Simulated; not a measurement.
# AlIr: structure types compared

Which of 2 starting structures gives the lowest energy for AlIr? Each is relaxed alike.

Program: an electronic-structure code. Level of theory: DFT PBE, scalar-relativistic, plane waves, PAW. These are calculated values, not measurements.

1 further run of the same task is left out (it didn't finish).

**1. The system as given**

Symmetry: Cmcm, No. 63, orthorhombic system. Conventional cell: a = 3.439 Å, b = 9.073 Å, c = 3.415 Å, α = 90.00°, β = 90.00°, γ = 90.00°. Al (site symmetry m2m) has 7 Ir at 2.47 to 2.76 Å as nearest neighbours. Around Ir (site symmetry m2m) lie 2 Ir at 1.93 Å.

Coordinates:

```cif
data_structure
_symmetry_space_group_name_H-M 'P 1'
_symmetry_Int_Tables_number 1
_cell_length_a 4.8512
_cell_length_b 4.8512
_cell_length_c 3.4153
_cell_angle_alpha 90.000
_cell_angle_beta 90.000
_cell_angle_gamma 138.486
_cell_volume 53.27
loop_
_atom_site_label
_atom_site_type_symbol
_atom_site_fract_x
_atom_site_fract_y
_atom_site_fract_z
_atom_site_occupancy
Al1 Al 0.85400 0.14600 0.75000 1
Al2 Al 0.14600 0.85400 0.25000 1
Ir1 Ir 0.55000 0.45000 0.75000 1
Ir2 Ir 0.45000 0.55000 0.25000 1
```

This is candidate A: CrB type (Cmcm, No. 63).

**2. A first look at the start (candidate A)**

File input.yaml:

```yaml
crystal:
  lattice:
    - [1.7192865153, -4.5363607042, 0.0]
    - [1.7192865153, 4.5363607042, 0.0]
    - [0.0, 0.0, 3.415339429]
  atoms:
    - { symbol: Al, position: [0.854, 0.146, 0.75] }
    - { symbol: Al, position: [0.146, 0.854, 0.25] }
    - { symbol: Ir, position: [0.55, 0.45, 0.75] }
    - { symbol: Ir, position: [0.45, 0.55, 0.25] }
basis:
  ecutwfc: 420
kpoints:
  mp_grid: { grid: [6, 6, 6] }
hamiltonian:
  xc: pbe
scf:
  occupations: { method: gaussian, width: 0.1 }
  lower_state_search: "off"
output:
  forces: true
  stress: true
  eigenvalues: true
```

Started as:

```
$ dft run input.yaml --threads 1 --pin off --max-ram 2560MiB --backend cpu --events-out ev --progress --plain --runs-dir out
```

Log, cut to the lines that bear on the results:

```text
[...]
SCF converged after 7 iterations
Free energy (F): -24935.284631 eV
[...]
E sigma→0 (E₀):  -24935.281855 eV
Entropy (-TS):   -0.005551 eV (-1.388 meV/atom)
Fermi energy:    19.203712 eV
[...]
--- Forces (eV/Å), atoms counted from 1 ---
  atom   1  Al    -0.00000000     3.91887575     0.00000000
  atom   2  Al     0.00000000    -3.91887575     0.00000000
  atom   3  Ir     0.00000000   -25.95780956     0.00000000
  atom   4  Ir    -0.00000000    25.95780956     0.00000000
[...]
--- Stress (GPa, compression-positive) ---
       58.246522       0.000000      -0.000000
        0.000000      94.223516       0.000000
       -0.000000       0.000000     283.483960
  P = ⅓ Tr σ = 145.3180 GPa (1453.180 kbar)
--- Band table (eV; the first three rows and the last of 52) ---
  k-point 0: bands = ["-75.1057", "-73.8677", "-35.4698", "-31.9153", "-31.7238", "-31.0710", "-30.5794", "-29.5522", "6.9060", "10.3957", "10.5092", "10.5563", "13.3436", "13.8949", "13.9291", "14.7142", "15.2974", "16.1820", "17.9548", "19.5401", "20.1150", "20.7535", "22.2920", "23.8154"]
[...]
```

Run time: 3.2 s. Hardware: 1 thread of Intel Xeon Platinum 8488C (Sapphire Rapids), shared host; peak memory 0.39 GiB.

From the probe: pressure 145.3 GPa, largest force 25.96 eV/Å, gap on this mesh none (metal). With stress or forces this large, a rough relaxation on a coarse mesh goes ahead of the careful one.

[end of part 1 of 4]
